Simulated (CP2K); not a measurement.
# PM3 run of AlSiNH6S (SMILES N[SiH2][S][AlH2])

What is the energy change on altering one bond length of AlSiNH6S at PM3? The job is set up through an ASE script.

The calculation is run with CP2K 2026.2.

3 further runs of the same task are left out: 3 set aside as unsound or not needed.

## Step 1: The system as given

AlSiNH6S has 10 atoms, charge 0, and is taken as a singlet. As SMILES, `N[SiH2][S][AlH2]`. Geometry: a GFN2-xTB relaxation, a rough one for these elements and not checked as a minimum. This is one conformer, not always the lowest.

Bond lengths: N1–Si2 1.712 Å, Si2–S3 2.198 Å, S3–Al4 2.166 Å, N1–H5 1.008 Å, N1–H6 1.008 Å, Si2–H7 1.455 Å, Si2–H8 1.455 Å, Al4–H9 1.541 Å, Al4–H10 1.541 Å. Some angles: N1–Si2–S3 110.2°, Si2–S3–Al4 111.5°, N1–Si2–H7 107.8°, N1–Si2–H8 107.7°, S3–Si2–H7 107.6°, S3–Si2–H8 107.5°, Si2–N1–H5 118.9°, Si2–N1–H6 118.8°, S3–Al4–H9 121.7°, S3–Al4–H10 121.7°.

## Step 2: Energy and forces at PM3

cp2k_ase.py reads:

```python
import numpy as np
from ase import Atoms
from ase.calculators.cp2k import CP2K

atoms = Atoms(['N', 'Si', 'S', 'Al', 'H', 'H', 'H', 'H', 'H', 'H'],
              positions=[(-1.402830, 1.990590, -0.022560),
                         (-0.913360, 0.355460, 0.106310),
                         (1.246320, 0.178910, -0.261670),
                         (1.919050, -1.871830, -0.077530),
                         (-1.092490, 2.649000, 0.675430),
                         (-1.388690, 2.432130, -0.928950),
                         (-1.163000, -0.077000, 1.473220),
                         (-1.598240, -0.394960, -0.935330),
                         (1.965590, -2.821550, -1.290060),
                         (2.427630, -2.440740, 1.261160)])
atoms.set_cell([16.0, 17.5, 14.8])
atoms.center()
template = """
&FORCE_EVAL
   METHOD Quickstep
   &DFT
      CHARGE 0
      MULTIPLICITY 1
      &QS
         METHOD PM3
         EPS_DEFAULT 1.0E-10
         &SE
            &COULOMB
               CUTOFF [angstrom] 50
               RC_RANGE [angstrom] 0
            &END COULOMB
            &EXCHANGE
               CUTOFF [angstrom] 50
               RC_RANGE [angstrom] 0
            &END EXCHANGE
         &END SE
      &END QS
      ! cluster boundary conditions
      &POISSON
         PERIODIC NONE
         POISSON_SOLVER ANALYTIC
      &END POISSON
      &SCF
         SCF_GUESS ATOMIC
         EPS_SCF 1.0E-07
         MAX_SCF 100
         ADDED_MOS 4
         &DIAGONALIZATION
            ALGORITHM STANDARD
         &END DIAGONALIZATION
         &MIXING
            METHOD DIRECT_P_MIXING
            ALPHA 0.4
         &END MIXING
      &END SCF
      ! extra output
      &PRINT
         &MOMENTS
            PERIODIC F
            REFERENCE COM
            MAX_MOMENT 1
         &END MOMENTS
         &MO ON
            ENERGIES T
            OCCUPATION_NUMBERS T
            NDIGITS 6
            &EACH
               QS_SCF 0
            &END EACH
            ADD_LAST NUMERIC
         &END MO
         &HIRSHFELD OFF
         &END HIRSHFELD
      &END PRINT
   &END DFT
   ! atoms, cell and kinds
   &SUBSYS
   &END SUBSYS
&END FORCE_EVAL
"""
cp2k = CP2K(command="cp2k.psmp -s", label="run", inp=template, basis_set=None, basis_set_file=None, potential_file=None, pseudo_potential=None, xc=None, cutoff=None, max_scf=None, charge=None, uks=False,
            force_eval_method=None, print_level="LOW", poisson_solver=None, stress_tensor=False)
atoms.calc = cp2k
e = atoms.get_potential_energy()
f = atoms.get_forces()
print(f"energy = {e:.6f} eV")
print("forces (eV/angstrom):")
for s, v in zip(atoms.get_chemical_symbols(), f):
    print(f"{s:2s} {v[0]:10.5f} {v[1]:10.5f} {v[2]:10.5f}")
```

Run with:

```bash
$ OMP_NUM_THREADS=1 python cp2k_ase.py
```

Standard output:

```text
energy = -561.748037 eV
forces (eV/angstrom):
N    -0.27715    2.18644   -0.23827
Si    0.16806   -0.64398    0.05753
S     0.53000    0.17306   -0.12616
Al    0.21864   -0.17467   -0.01232
H    -0.15770   -0.26526   -0.32016
H    -0.02077   -0.15991    0.40691
H    -0.22462   -0.37507    0.49552
H    -0.36483   -0.48124   -0.27831
H     0.08082   -0.11616    0.09477
H     0.04754   -0.14321   -0.07952
```

run.out (excerpt; [...] marks lines left out):

```text
CP2K| version string:                                       CP2K version 2026.2
[...]
 GLOBAL| Method name                                                        CP2K
[...]
 GLOBAL| Run type                                                   ENERGY_FORCE
[...]
 *** WARNING in qs_kind_types.F:2264 :: Information provided in the input ***
 *** file regarding BASIS for KIND <N> will be ignored!                   ***
 *** WARNING in qs_kind_types.F:2264 :: Information provided in the input ***
 *** file regarding BASIS for KIND <Si> will be ignored!                  ***
 *** WARNING in qs_kind_types.F:2264 :: Information provided in the input ***
 *** file regarding BASIS for KIND <S> will be ignored!                   ***
 *** WARNING in qs_kind_types.F:2264 :: Information provided in the input ***
 *** file regarding BASIS for KIND <Al> will be ignored!                  ***
 *** WARNING in qs_kind_types.F:2264 :: Information provided in the input ***
[... 55 lines left out ...]
  Step     Update method      Time    Convergence         Total energy    Change
[...]
  *** SCF run converged in    25 steps ***
[...]
 SE_DIPOLE| Moment [Debye]          2.45798364      -0.72946404      -0.35924422
 SE_DIPOLE| Derivative [a.u.]       0.00000000       0.00000000       0.00000000
 ENERGY| Total FORCE_EVAL ( QS ) energy [hartree]            -20.643861416014339
[...]
```

Wall time 0.93 s (1 thread of Arm Neoverse V1, shared host).

## Step 3: The distorted shape, same level

run.py reads:

```python
import numpy as np
from ase import Atoms
from ase.calculators.cp2k import CP2K

atoms = Atoms(['N', 'Si', 'S', 'Al', 'H', 'H', 'H', 'H', 'H', 'H'],
              positions=[(-1.407779, 1.836062, 0.294653),
                         (-0.918309, 0.200932, 0.423523),
                         (1.241371, 0.024382, 0.055543),
                         (1.914101, -2.026358, 0.239683),
                         (-1.097439, 2.494472, 0.992643),
                         (-1.388690, 2.432130, -0.928950),
                         (-1.167949, -0.231528, 1.790433),
                         (-1.603189, -0.549488, -0.618117),
                         (1.960641, -2.976078, -0.972847),
                         (2.422681, -2.595268, 1.578373)])
atoms.set_cell([16.0, 17.5, 14.8])
atoms.center()
cp2k_input = """
&FORCE_EVAL
   METHOD QS
   &DFT
      &QS
         METHOD PM3
         EPS_DEFAULT 1.0E-10
         &SE
            &COULOMB
               CUTOFF [angstrom] 50
               RC_RANGE [angstrom] 0
            &END COULOMB
            &EXCHANGE
               CUTOFF [angstrom] 50
               RC_RANGE [angstrom] 0
            &END EXCHANGE
         &END SE
      &END QS
      # cluster boundary conditions
      &POISSON
         PERIODIC NONE
         POISSON_SOLVER ANALYTIC
      &END POISSON
      &SCF
         SCF_GUESS ATOMIC
         EPS_SCF 1.0E-07
         MAX_SCF 100
         ADDED_MOS 4
         &DIAGONALIZATION
            ALGORITHM STANDARD
         &END DIAGONALIZATION
         &MIXING
            METHOD DIRECT_P_MIXING
            ALPHA 0.4
         &END MIXING
      &END SCF
      # extra output
      &PRINT
         &MOMENTS
            PERIODIC F
            REFERENCE COM
            MAX_MOMENT 1
         &END MOMENTS
         &MO ON
            ENERGIES T
            OCCUPATION_NUMBERS T
            NDIGITS 6
            &EACH
               QS_SCF 0
            &END EACH
            ADD_LAST NUMERIC
         &END MO
         &HIRSHFELD OFF
         &END HIRSHFELD
      &END PRINT
   &END DFT
   # atoms, cell and kinds
   &SUBSYS
   &END SUBSYS
&END FORCE_EVAL
"""
cp2k = CP2K(command="cp2k.psmp -s", label="job", inp=cp2k_input, basis_set=None, basis_set_file=None, potential_file=None, pseudo_potential=None, xc=None, cutoff=None, max_scf=None, charge=None, uks=False,
            force_eval_method=None, print_level="LOW", poisson_solver=None, stress_tensor=False)
atoms.calc = cp2k
print("E / eV:", round(atoms.get_potential_energy(), 6))
forces = atoms.get_forces()
print(np.array2string(forces, precision=5, suppress_small=True))
print("largest force / (eV/A): %.4f" % np.linalg.norm(forces, axis=1).max())
```

Run with:

```bash
$ OMP_NUM_THREADS=1 python run.py
```

Standard output:

```text
E / eV: -560.351943
[[-0.24868  3.69844 -3.50598]
 [ 0.08195 -0.22157 -0.21292]
 [ 0.52906  0.17702 -0.12792]
 [ 0.21804 -0.17687 -0.0121 ]
 [-0.23262 -0.24058 -0.90737]
 [ 0.11935 -2.1262   4.52581]
 [-0.22932 -0.35957  0.50582]
 [-0.36596 -0.49232 -0.28045]
 [ 0.08139 -0.11546  0.09496]
 [ 0.0468  -0.14289 -0.07985]]
largest force / (eV/A): 5.1022
```

job.out (excerpt; [...] marks lines left out):

```text
CP2K| version string:                                       CP2K version 2026.2
[...]
 GLOBAL| Method name                                                        CP2K
[...]
 GLOBAL| Run type                                                   ENERGY_FORCE
[...]
 *** WARNING in qs_kind_types.F:2264 :: Information provided in the input ***
 *** file regarding BASIS for KIND <N> will be ignored!                   ***
 *** WARNING in qs_kind_types.F:2264 :: Information provided in the input ***
 *** file regarding BASIS for KIND <Si> will be ignored!                  ***
 *** WARNING in qs_kind_types.F:2264 :: Information provided in the input ***
 *** file regarding BASIS for KIND <S> will be ignored!                   ***
 *** WARNING in qs_kind_types.F:2264 :: Information provided in the input ***
 *** file regarding BASIS for KIND <Al> will be ignored!                  ***
 *** WARNING in qs_kind_types.F:2264 :: Information provided in the input ***
[... 55 lines left out ...]
  Step     Update method      Time    Convergence         Total energy    Change
[...]
  *** SCF run converged in    24 steps ***
[...]
 SE_DIPOLE| Moment [Debye]          2.36730858      -0.73050306      -0.29980595
 SE_DIPOLE| Derivative [a.u.]       0.00000000       0.00000000       0.00000000
 ENERGY| Total FORCE_EVAL ( QS ) energy [hartree]            -20.592555902162651
[...]
```

It took 0.93 s on 1 thread of Arm Neoverse V1, shared host.

## Step 4: What came out

Level: PM3.

```
                                                         quantity          value
                                        first shape: total energy   -20.64386 Eh
                                       first shape: dipole moment         2.59 D
                                         first shape: HOMO energy       -8.52 eV
                                         first shape: LUMO energy       -2.73 eV
                                       first shape: HOMO–LUMO gap        5.79 eV
                                   first shape: heat of formation  43.7 kcal/mol
                                    distorted shape: total energy   -20.59256 Eh
                                   distorted shape: dipole moment         2.50 D
                                     distorted shape: HOMO energy       -8.52 eV
                                     distorted shape: LUMO energy       -2.73 eV
                                   distorted shape: HOMO–LUMO gap        5.79 eV
                               distorted shape: heat of formation  75.9 kcal/mol
energy change with the N1–H6 bond stretched from 1.008 to 1.361 Å       1.396 eV
```

In words: With the N1–H6 bond stretched from 1.008 to 1.361 Å the energy rises by 1.40 eV (32 kcal/mol). The first shape isn't relaxed at this level, so the change isn't measured from a minimum.
